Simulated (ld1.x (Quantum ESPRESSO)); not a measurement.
# Iodine: generating and testing a TM potential

Do these settings give a usable potential? It is generated, then checked for transferability, scattering, ghosts and hardness.

The numbers are computed with ld1.x (Quantum ESPRESSO) 7.5 (BLYP, scalar-relativistic, spin-unpolarised reference atom).

### Step 1. Starting point

The settings as typed:

* element: iodine (I, Z = 53)
* type: norm-conserving Troullier–Martins (Kleinman–Bylander form)
* frozen core: [Ar] 3d10
* valence charge: 25
* reference configuration: 4s2 4p6 4d10 5s2 5p5
* partial waves: 4p (bound): rc 0.95 bohr; 4d (bound): rc 1.25 bohr; 4s (bound): rc 1.00 bohr
* occupied shells without a wave: 5p, 5s
* local potential: the s channel
* core correction: not asked for

An earlier all-electron run gives the scale for the radii.

All-electron outer shells of the reference configuration (BLYP, scalar-relativistic, ld1.x):

```csv
shell,level (eV),outermost node (bohr),outermost maximum (bohr)
3p,-859.20,0.13,0.28
3d,-605.87,–,0.23
4s,-180.28,0.37,0.68
4p,-127.28,0.37,0.72
4d,-50.06,0.35,0.78
5s,-17.28,0.88,1.70
5p,-6.91,0.96,2.02
```

### Step 2. Generation

The input, I.in:

```
 &input
   title='I', zed=53., rel=1, dft='BLYP', iswitch=3,
   config='[Kr] 4d10 5s2 5p5',
   nld=3, rlderiv=1.35, eminld=-15.0, emaxld=5.0, deld=0.04
 /
 &inputp
   pseudotype=2, tm=.true., lloc=0,
   nlcc=.false.,
   file_pseudopw='I.UPF', file_wfcaegen='ae.wfc', file_wfcncgen='nc.wfc', file_beta='beta', file_chi='chi'
 /
3
4P  2  1   6.00   0.00  0.95  0.95  0.0
4D  3  2  10.00   0.00  1.25  1.25  0.0
4S  1  0   2.00   0.00  1.00  1.00  0.0
 &test
   configts(1)='4s2 4p6 4d10 5s2 5p5'
 /
```

Run with:

```bash
ld1.x < I.in > I.out
```

Output in I.out (without the banner and most projector matrices):

```text
     Program LD1 v.7.5
     --------------------------- All-electron run ----------------------------

     I
     scalar relativistic calculation

     atomic number is 53.00
     dft =BLYP   lsd =0 sic =0 latt =0  beta=0.20 tr2=1.0E-14
     Exchange-correlation= BLYP
                           (   1   3   1   3   0   0   0)
     mesh =1247 r(mesh) =  99.95380 a.u. xmin = -7.00 dx = 0.01250
     1 Ry =  13.60569312 eV, c = 137.03599908

     n l     nl                  e(Ry)          e(Ha)          e(eV)
     1 0     1S 1( 2.00)     -2424.7050     -1212.3525    -32989.7918
     2 0     2S 1( 2.00)      -374.6155      -187.3077     -5096.9033
     2 1     2P 1( 6.00)      -336.2504      -168.1252     -4574.9204
     3 0     3S 1( 2.00)       -75.5795       -37.7898     -1028.3117
     3 1     3P 1( 6.00)       -63.1504       -31.5752      -859.2049
     4 0     4S 1( 2.00)       -13.2507        -6.6253      -180.2849
     4 1     4P 1( 6.00)        -9.3550        -4.6775      -127.2806
     3 2     3D 1(10.00)       -44.5307       -22.2654      -605.8711
     4 2     4D 1(10.00)        -3.6791        -1.8396       -50.0573
     5 0     5S 1( 2.00)        -1.2702        -0.6351       -17.2820
     5 1     5P 1( 5.00)        -0.5082        -0.2541        -6.9142

     final scf error:  9.4E-16 reached in  28 iterations

     Etot =  -14234.137435 Ry,   -7117.068718 Ha, -193665.305813 eV

     Ekin =   14941.927270 Ry,    7470.963635 Ha,  203295.277107 eV
     Encl =  -34440.528018 Ry,  -17220.264009 Ha, -468587.255213 eV
     Eh   =    5627.812237 Ry,    2813.906118 Ha,   76570.286244 eV
     Exc  =    -363.348924 Ry,    -181.674462 Ha,   -4943.613952 eV

     normalization and overlap integrals

     s(1S/1S) =  1.000000  <r> =   0.0272  <r2> =    0.0010  r(max) =   0.0175
     s(2S/2S) =  1.000000  <r> =   0.1172  <r2> =    0.0162  r(max) =   0.0995
     s(2P/2P) =  1.000000  <r> =   0.1025  <r2> =    0.0128  r(max) =   0.0794
     s(3S/3S) =  1.000000  <r> =   0.3142  <r2> =    0.1128  r(max) =   0.2843
     s(3P/3P) =  1.000000  <r> =   0.3122  <r2> =    0.1130  r(max) =   0.2807
     s(4S/4S) =  1.000000  <r> =   0.7399  <r2> =    0.6185  r(max) =   0.6820
     s(4P/4P) =  1.000000  <r> =   0.7921  <r2> =    0.7150  r(max) =   0.7169
     s(3D/3D) =  1.000000  <r> =   0.2886  <r2> =    0.0986  r(max) =   0.2327
     s(4D/4D) =  1.000000  <r> =   0.9219  <r2> =    0.9959  r(max) =   0.7825
     s(5S/5S) =  1.000000  <r> =   1.9610  <r2> =    4.3657  r(max) =   1.6984
     s(5P/5P) =  1.000000  <r> =   2.4848  <r2> =    7.1668  r(max) =   2.0233

     ------------------------ End of All-electron run ------------------------

     --------------------- Generating NC pseudopotential ---------------------

      Generating local pot.: lloc=0, matching radius rcloc =   1.0000

      Wfc   4P  rcut= 0.956  Using Troullier-Martins method

      Wfc   4D  rcut= 1.258  Using Troullier-Martins method

     ------------------- End of pseudopotential generation -------------------

     [... the all-electron block is printed once more ...]


     Computing logarithmic derivative in   1.34781
     Message from routine run_pseudo:
     Warning: convergence not achieved
     Computing logarithmic derivative in   1.34781
     Computing the partial wave expansion
       no projector for channel:   0
     R is outside the sphere for l=    1 j= 0.00
     R is outside the sphere for l=    2 j= 0.00

     ---------------------- Testing the pseudopotential ----------------------

     I
     scalar relativistic calculation

     atomic number is 53.00   valence charge is 25.00
     dft =BLYP   lsd =0 sic =0 latt =0  beta=0.20 tr2=1.0E-14
     mesh =1247 r(mesh) =  99.95380 xmin = -7.00 dx = 0.01250

     n l     nl             e AE (Ry)        e PS (Ry)    De AE-PS (Ry)
     1 0     4S   1( 2.00)      -13.25069      -13.25075        0.00006
     2 1     4P   1( 6.00)       -9.35495       -9.35512        0.00016
     3 2     4D   1(10.00)       -3.67915       -3.67918        0.00003
     2 0     5S   1( 2.00)       -1.27020       -1.40448        0.13428  !
     3 1     5P   1( 5.00)       -0.50819       -0.54534        0.03716  !

     eps = 2.5E-10  iter =201

     Etot =  -14234.137435 Ry,   -7117.068718 Ha, -193665.305813 eV
     Etotps =  -599.664739 Ry,    -299.832369 Ha,   -8158.854412 eV

     Ekin =     216.410934 Ry,     108.205467 Ha,    2944.420755 eV
     Encl =   -1230.205118 Ry,    -615.102559 Ha,  -16737.793316 eV
     Ehrt =     487.906574 Ry,     243.953287 Ha,    6638.307115 eV
     Ecxc =     -43.990986 Ry,     -21.995493 Ha,    -598.527851 eV
     Epseu=     -29.786143 Ry,     -14.893071 Ha,    -405.261114 eV

     ---------------------- End of pseudopotential test ----------------------
```

Run time: 5.2 s. Hardware: 1 thread, shared host. (Generation and the later configuration tests together.)

Partial waves on a coarse radial grid (AE all-electron, PS pseudo):

| r (bohr) | 4p AE | 4p PS | 4d AE | 4d PS |
| --- | --- | --- | --- | --- |
| 0.062 | 0.4838 | 0.0174 | -0.1701 | 0.0031 |
| 0.125 | -0.0539 | 0.0705 | -0.5027 | 0.0243 |
| 0.188 | -0.6193 | 0.1581 | -0.6220 | 0.0783 |
| 0.250 | -0.7088 | 0.2762 | -0.4932 | 0.1708 |
| 0.312 | -0.4334 | 0.4223 | -0.2167 | 0.3008 |
| 0.375 | 0.0085 | 0.5933 | 0.1152 | 0.4616 |
| 0.438 | 0.4546 | 0.7765 | 0.4306 | 0.6351 |
| 0.500 | 0.8164 | 0.9535 | 0.6906 | 0.7999 |
| 0.562 | 1.0736 | 1.1082 | 0.8885 | 0.9423 |
| 0.625 | 1.2295 | 1.2237 | 1.0263 | 1.0523 |
| 0.688 | 1.2948 | 1.2835 | 1.1071 | 1.1216 |
| 0.750 | 1.2917 | 1.2857 | 1.1409 | 1.1512 |
| 0.812 | 1.2418 | 1.2402 | 1.1399 | 1.1478 |
| 0.875 | 1.1602 | 1.1600 | 1.1124 | 1.1180 |
| 0.938 | 1.0612 | 1.0612 | 1.0663 | 1.0697 |
| 1.000 | 0.9566 | 0.9566 | 1.0093 | 1.0109 |
| 1.062 | 0.8516 | 0.8516 | 0.9454 | 0.9459 |
| 1.125 | 0.7488 | 0.7488 | 0.8770 | 0.8771 |
| 1.188 | 0.6530 | 0.6530 | 0.8079 | 0.8079 |
| 1.250 | 0.5667 | 0.5667 | 0.7411 | 0.7411 |
| 1.312 | 0.4890 | 0.4890 | 0.6768 | 0.6768 |
| 1.375 | 0.4189 | 0.4189 | 0.6147 | 0.6147 |
| 1.438 | 0.3574 | 0.3574 | 0.5564 | 0.5564 |
| 1.500 | 0.3046 | 0.3046 | 0.5031 | 0.5031 |
| 1.562 | 0.2589 | 0.2589 | 0.4540 | 0.4540 |
| 1.625 | 0.2189 | 0.2189 | 0.4081 | 0.4081 |

### Step 3. Testing the new file in other configurations

The input, I.test.in:

```
 &input
   title='I', zed=53., rel=1, dft='BLYP', iswitch=2,
   config='[Kr] 4d10 5s2 5p5'
 /
 &test
   file_pseudo='I.UPF', nconf=8,
   configts(1)='4s2 4p6 4d10 5s2 5p5',
   configts(2)='4s2 4p6 4d10 5s2 5p4',
   configts(3)='4s2 4p6 4d10 5s2 5p3',
   configts(4)='4s2 4p6 4d10 5s2 5p2',
   configts(5)='4s2 4p6 4d10 5s2 5p5.3',
   configts(6)='4s2 4p6 4d10 5s2 5p1',
   configts(7)='4s2 4p6 4d9 5s2 5p5',
   configts(8)='4s2 4p6 4d9 5s2 5p6'
 /
```

Run with:

```bash
ld1.x < I.test.in > I.test.out
```

I.test.out, the pseudopotential blocks, each with the warnings that came before it:

```text
     Warning: convergence not achieved
     ---------------------- Testing the pseudopotential ----------------------

     I
     scalar relativistic calculation

     atomic number is 53.00   valence charge is 25.00
     dft =BLYP   lsd =0 sic =0 latt =0  beta=0.20 tr2=1.0E-14
     mesh =1247 r(mesh) =  99.95380 xmin = -7.00 dx = 0.01250

     n l     nl             e AE (Ry)        e PS (Ry)    De AE-PS (Ry)
     1 0     4S   1( 2.00)      -13.25069      -13.25075        0.00006
     2 1     4P   1( 6.00)       -9.35495       -9.35512        0.00016
     3 2     4D   1(10.00)       -3.67915       -3.67918        0.00003
     2 0     5S   1( 2.00)       -1.27020       -1.40448        0.13428  !
     3 1     5P   1( 5.00)       -0.50819       -0.54534        0.03716  !

     eps = 2.7E-10  iter =201

     Etot =  -14234.137435 Ry,   -7117.068718 Ha, -193665.305812 eV
     Etotps =  -599.664739 Ry,    -299.832369 Ha,   -8158.854412 eV

     Ekin =     216.410934 Ry,     108.205467 Ha,    2944.420755 eV
     Encl =   -1230.205118 Ry,    -615.102559 Ha,  -16737.793317 eV
     Ehrt =     487.906574 Ry,     243.953287 Ha,    6638.307115 eV
     Ecxc =     -43.990986 Ry,     -21.995493 Ha,    -598.527851 eV
     Epseu=     -29.786143 Ry,     -14.893071 Ha,    -405.261114 eV

     ---------------------- End of pseudopotential test ----------------------

     Warning: convergence not achieved
     ---------------------- Testing the pseudopotential ----------------------

     I
     [...]
     n l     nl             e AE (Ry)        e PS (Ry)    De AE-PS (Ry)
     1 0     4S   1( 2.00)      -13.95263      -13.97711        0.02448  !
     2 1     4P   1( 6.00)      -10.05640      -10.08078        0.02437  !
     3 2     4D   1(10.00)       -4.37844       -4.40227        0.02383  !
     2 0     5S   1( 2.00)       -1.91949       -2.07900        0.15951  !
     3 1     5P   1( 4.00)       -1.11582       -1.17338        0.05755  !

     eps = 7.1E-12  iter =201

     Etot =  -14233.331939 Ry,   -7116.665970 Ha, -193654.346480 eV
     Etotps =  -598.811688 Ry,    -299.405844 Ha,   -8147.248070 eV
     dEtot_ae =       0.805496 Ry
     dEtot_ps =       0.853050 Ry,   Delta E=      -0.047554 Ry

     [...]
     ---------------------- End of pseudopotential test ----------------------

     Warning: convergence not achieved
     ---------------------- Testing the pseudopotential ----------------------

     I
     [...]
     n l     nl             e AE (Ry)        e PS (Ry)    De AE-PS (Ry)
     1 0     4S   1( 2.00)      -14.74853      -14.79831        0.04978  !
     2 1     4P   1( 6.00)      -10.85130      -10.90055        0.04925  !
     3 2     4D   1(10.00)       -5.16932       -5.21729        0.04797  !
     2 0     5S   1( 2.00)       -2.63765       -2.82406        0.18641  !
     3 1     5P   1( 3.00)       -1.78934       -1.86798        0.07864  !

     eps = 5.7E-11  iter =201

     Etot =  -14231.884580 Ry,   -7115.942290 Ha, -193634.654152 eV
     Etotps =  -597.295905 Ry,    -298.647953 Ha,   -8126.624791 eV
     dEtot_ae =       2.252856 Ry
     dEtot_ps =       2.368833 Ry,   Delta E=      -0.115978 Ry

     [...]
     ---------------------- End of pseudopotential test ----------------------

     Warning: convergence not achieved
     ---------------------- Testing the pseudopotential ----------------------

     I
     [...]
     n l     nl             e AE (Ry)        e PS (Ry)    De AE-PS (Ry)
     1 0     4S   1( 2.00)      -15.62239      -15.69903        0.07664  !
     2 1     4P   1( 6.00)      -11.72355      -11.79896        0.07541  !
     3 2     4D   1(10.00)       -6.03545       -6.10849        0.07304  !
     2 0     5S   1( 2.00)       -3.40985       -3.62527        0.21542  !
     3 1     5P   1( 2.00)       -2.51532       -2.61621        0.10089  !

     eps = 3.5E-11  iter =201

     Etot =  -14229.736807 Ry,   -7114.868403 Ha, -193605.432212 eV
     Etotps =  -595.057887 Ry,    -297.528944 Ha,   -8096.175004 eV
     dEtot_ae =       4.400628 Ry
     dEtot_ps =       4.606852 Ry,   Delta E=      -0.206223 Ry

     [...]
     ---------------------- End of pseudopotential test ----------------------

     Warning: convergence not achieved
     ---------------------- Testing the pseudopotential ----------------------

     I
     [...]
     n l     nl             e AE (Ry)        e PS (Ry)    De AE-PS (Ry)
     1 0     4S   1( 2.00)      -13.06247      -13.05525       -0.00722  !
     2 1     4P   1( 6.00)       -9.16679       -9.15970       -0.00709  !
     3 2     4D   1(10.00)       -3.49131       -3.48416       -0.00715  !
     2 0     5S   1( 2.00)       -1.09264       -1.21959        0.12695  !
     3 1     5P   1( 5.30)       -0.34211       -0.37318        0.03107  !

     eps = 1.2E-10  iter =201

     Etot =  -14234.264728 Ry,   -7117.132364 Ha, -193667.037727 eV
     Etotps =  -599.802304 Ry,    -299.901152 Ha,   -8160.726080 eV
     dEtot_ae =      -0.127293 Ry
     dEtot_ps =      -0.137565 Ry,   Delta E=       0.010272 Ry

     [...]
     ---------------------- End of pseudopotential test ----------------------

     Warning: convergence not achieved
     ---------------------- Testing the pseudopotential ----------------------

     I
     [...]
     n l     nl             e AE (Ry)        e PS (Ry)    De AE-PS (Ry)
     1 0     4S   1( 2.00)      -16.56428      -16.67002        0.10574  !
     2 1     4P   1( 6.00)      -12.66313      -12.76662        0.10349  !
     3 2     4D   1(10.00)       -6.96664       -7.06629        0.09965  !
     2 0     5S   1( 2.00)       -4.22677       -4.47390        0.24713  !
     3 1     5P   1( 1.00)       -3.28509       -3.41000        0.12491  !

     eps = 1.6E-10  iter =201

     Etot =  -14226.840763 Ry,   -7113.420381 Ha, -193566.029529 eV
     Etotps =  -592.048313 Ry,    -296.024157 Ha,   -8055.227667 eV
     dEtot_ae =       7.296672 Ry
     dEtot_ps =       7.616425 Ry,   Delta E=      -0.319753 Ry

     [...]
     ---------------------- End of pseudopotential test ----------------------

     Warning: convergence not achieved
     ---------------------- Testing the pseudopotential ----------------------

     I
     [...]
     n l     nl             e AE (Ry)        e PS (Ry)    De AE-PS (Ry)
     1 0     4S   1( 2.00)      -14.53635      -14.51339       -0.02296  !
     2 1     4P   1( 6.00)      -10.61460      -10.59434       -0.02027  !
     3 2     4D   1( 9.00)       -4.87747       -4.86151       -0.01596  !
     2 0     5S   1( 2.00)       -2.07685       -2.24932        0.17247  !
     3 1     5P   1( 5.00)       -1.21939       -1.27990        0.06051  !

     eps = 2.2E-10  iter =201

     Etot =  -14229.872940 Ry,   -7114.936470 Ha, -193607.284408 eV
     Etotps =  -595.405960 Ry,    -297.702980 Ha,   -8100.910776 eV
     dEtot_ae =       4.264495 Ry
     dEtot_ps =       4.258779 Ry,   Delta E=       0.005716 Ry

     [...]
     ---------------------- End of pseudopotential test ----------------------

     Warning: convergence not achieved
     ---------------------- Testing the pseudopotential ----------------------

     I
     [...]
     n l     nl             e AE (Ry)        e PS (Ry)    De AE-PS (Ry)
     1 0     4S   1( 2.00)      -13.80958      -13.76302       -0.04656  !
     2 1     4P   1( 6.00)       -9.88843       -9.84480       -0.04363  !
     3 2     4D   1( 9.00)       -4.15351       -4.11462       -0.03889  !
     2 0     5S   1( 2.00)       -1.40312       -1.55063        0.14751  !
     3 1     5P   1( 6.00)       -0.58500       -0.62549        0.04049  !

     eps = 6.6E-11  iter =201

     Etot =  -14230.768988 Ry,   -7115.384494 Ha, -193619.475749 eV
     Etotps =  -596.352733 Ry,    -298.176366 Ha,   -8113.792273 eV
     dEtot_ae =       3.368448 Ry
     dEtot_ps =       3.312006 Ry,   Delta E=       0.056441 Ry

     [...]
     ---------------------- End of pseudopotential test ----------------------
```

The tests as a table, with energies relative to 4s2 4p6 4d10 5s2 5p5. A star marks tests that logged a warning.

| valence configuration | charge | ΔE all-electron (eV) | error AE − PS (meV) |
| --- | --- | --- | --- |
| 4s2 4p6 4d10 5s2 5p4 * | +1 | 10.959 | -647 |
| 4s2 4p6 4d10 5s2 5p3 * | +2 | 30.652 | -1578 |
| 4s2 4p6 4d10 5s2 5p2 * | +3 | 59.874 | -2806 |
| 4s2 4p6 4d10 5s2 5p5.3 * | -0.3 | -1.732 | +140 |
| 4s2 4p6 4d10 5s2 5p1 * | +4 | 99.276 | -4350 |
| 4s2 4p6 4d9 5s2 5p5 * | +1 | 58.021 | +78 |
| 4s2 4p6 4d9 5s2 5p6 * | 0 | 45.830 | +768 |

### Step 4. Scattering by logarithmic derivatives

Taken from the files of the generation run. The phase is arctan(r·u′/u) with u = r·R, unwrapped, with energies in Ry. A pole is an energy at which the radial function vanishes at the test radius. The pseudo phase is shifted by a multiple of π to meet the all-electron one at the reference energy. Levels narrower than the energy grid can be missing from the poles. The last column is the largest difference on the grid between −1 and +1 Ry.

```tsv
channel	radius (bohr)	reference (Ry)	poles AE	poles PS	window around the reference with phases within 0.05 rad (Ry)	largest difference near zero (rad)
s	1.35	-13.25	-12.47	-12.48	below -2.8	0.494
p	1.35	-9.35	-8.17	-8.18	below 0.4	0.062
d	1.35	-3.68	-1.60	-1.62	the whole range	0.006
```

Phases (rad) along the scan:

| E (Ry) | s AE | s PS | p AE | p PS |
| --- | --- | --- | --- | --- |
| -15.00 | 1.101 | 1.097 | 1.300 | 1.299 |
| -14.04 | 0.245 | 0.235 | 1.271 | 1.270 |
| -13.08 | -1.414 | -1.414 | 1.226 | 1.224 |
| -12.12 | -1.617 | -1.617 | 1.143 | 1.140 |
| -11.16 | -1.687 | -1.689 | 0.926 | 0.921 |
| -10.20 | -1.728 | -1.731 | -0.182 | -0.191 |
| -9.24 | -1.759 | -1.763 | -1.331 | -1.331 |
| -8.28 | -1.786 | -1.791 | -1.557 | -1.558 |
| -7.32 | -1.812 | -1.820 | -1.647 | -1.649 |
| -6.36 | -1.841 | -1.851 | -1.699 | -1.702 |
| -5.40 | -1.872 | -1.888 | -1.738 | -1.743 |
| -4.44 | -1.910 | -1.933 | -1.772 | -1.779 |
| -3.48 | -1.957 | -1.992 | -1.805 | -1.814 |
| -2.52 | -2.018 | -2.076 | -1.840 | -1.853 |
| -1.56 | -2.103 | -2.204 | -1.880 | -1.899 |
| -0.60 | -2.229 | -2.416 | -1.928 | -1.958 |
| 0.36 | -2.426 | -2.792 | -1.990 | -2.038 |
| 1.32 | -2.746 | -3.359 | -2.074 | -2.156 |
| 2.28 | -3.214 | -3.869 | -2.198 | -2.349 |
| 3.24 | -3.688 | -4.175 | -2.393 | -2.686 |
| 4.20 | -4.019 | -4.350 | -2.715 | -3.219 |

### Step 5. Cutoff and ghost test in a Bessel basis

A separate test, outside the generator: the pseudo-atom's Hamiltonian at the reference potential is diagonalised in spherical Bessel functions j_l(qr) that vanish at 20 bohr, with q² up to the cutoff.

All-electron valence levels (Ry): 4p -9.3550, 5p -0.5082, 4d -3.6791, 4s -13.2507, 5s -1.2702. The lowest levels of each channel (Ry) by cutoff; the last column sums, over occupied levels, occupation times the distance from the level at 400 Ry. A positive value at high cutoff is not a bound level.

| cutoff (Ry) | p #1 | p #2 | d #1 | s #1 | s #2 | f #1 | Σ f·Δε (mRy) |
| --- | --- | --- | --- | --- | --- | --- | --- |
| 8 | -4.0016 | -0.0717 | -0.1425 | -11.1421 | -0.7736 | 0.1117 | 75334.5 |
| 18 | -7.6138 | -0.2870 | -1.1904 | -12.3310 | -1.2558 | 0.1117 | 38764.3 |
| 35 | -9.1599 | -0.4992 | -2.6327 | -12.5864 | -1.3015 | 0.1117 | 13401.3 |
| 55 | -9.2164 | -0.5317 | -3.4310 | -13.1001 | -1.3609 | 0.1117 | 3771.2 |
| 90 | -9.3137 | -0.5365 | -3.6686 | -13.2043 | -1.3995 | 0.1117 | 501.0 |
| 140 | -9.3507 | -0.5445 | -3.6789 | -13.2397 | -1.4016 | 0.1117 | 61.4 |
| 230 | -9.3548 | -0.5451 | -3.6792 | -13.2494 | -1.4043 | 0.1117 | 6.1 |
| 300 | -9.3550 | -0.5453 | -3.6792 | -13.2507 | -1.4044 | 0.1117 | 0.9 |
| 400 | -9.3551 | -0.5453 | -3.6792 | -13.2507 | -1.4045 | 0.1117 | 0.0 |

The sum stays within 10 mRy from 230 Ry and within 1 mRy from 300 Ry. The sum leaves out empty levels, which can need more. Ghost test: no level below the all-electron spectrum of its channel (p, d, s, f tested).

### Step 6. Outcome

```
                                                quantity                                                                value
               cutoffs for 10 and 1 mRy, occupied levels                                                    230 Ry and 300 Ry
                                            bound ghosts                                                           none found
                       largest miss of a reference level                                                        1827 meV (5s)
                            largest test error (AE − PS)  -4350 meV, for 4s2 4p6 4d10 5s2 5p1 (one of 8 tests with a warning)
largest phase difference near zero energy, channels read                                                            0.494 rad
```

**Reading.** Already in the reference configuration the 5s level is off by 1827 meV; it has no partial wave or projector of its own. By total energies transferability is poor: the largest error is 4350 meV on 99.3 eV, for 4s2 4p6 4d10 5s2 5p1. That test lies far up in energy; among those under 40 eV, nearer to bonding, the largest error is 1578 meV. It counts as very hard, with 230 Ry needed at the looser tolerance. No bound ghost shows below the valence levels. Near zero energy the largest phase difference among the channels read is 0.49 rad, in the s channel.
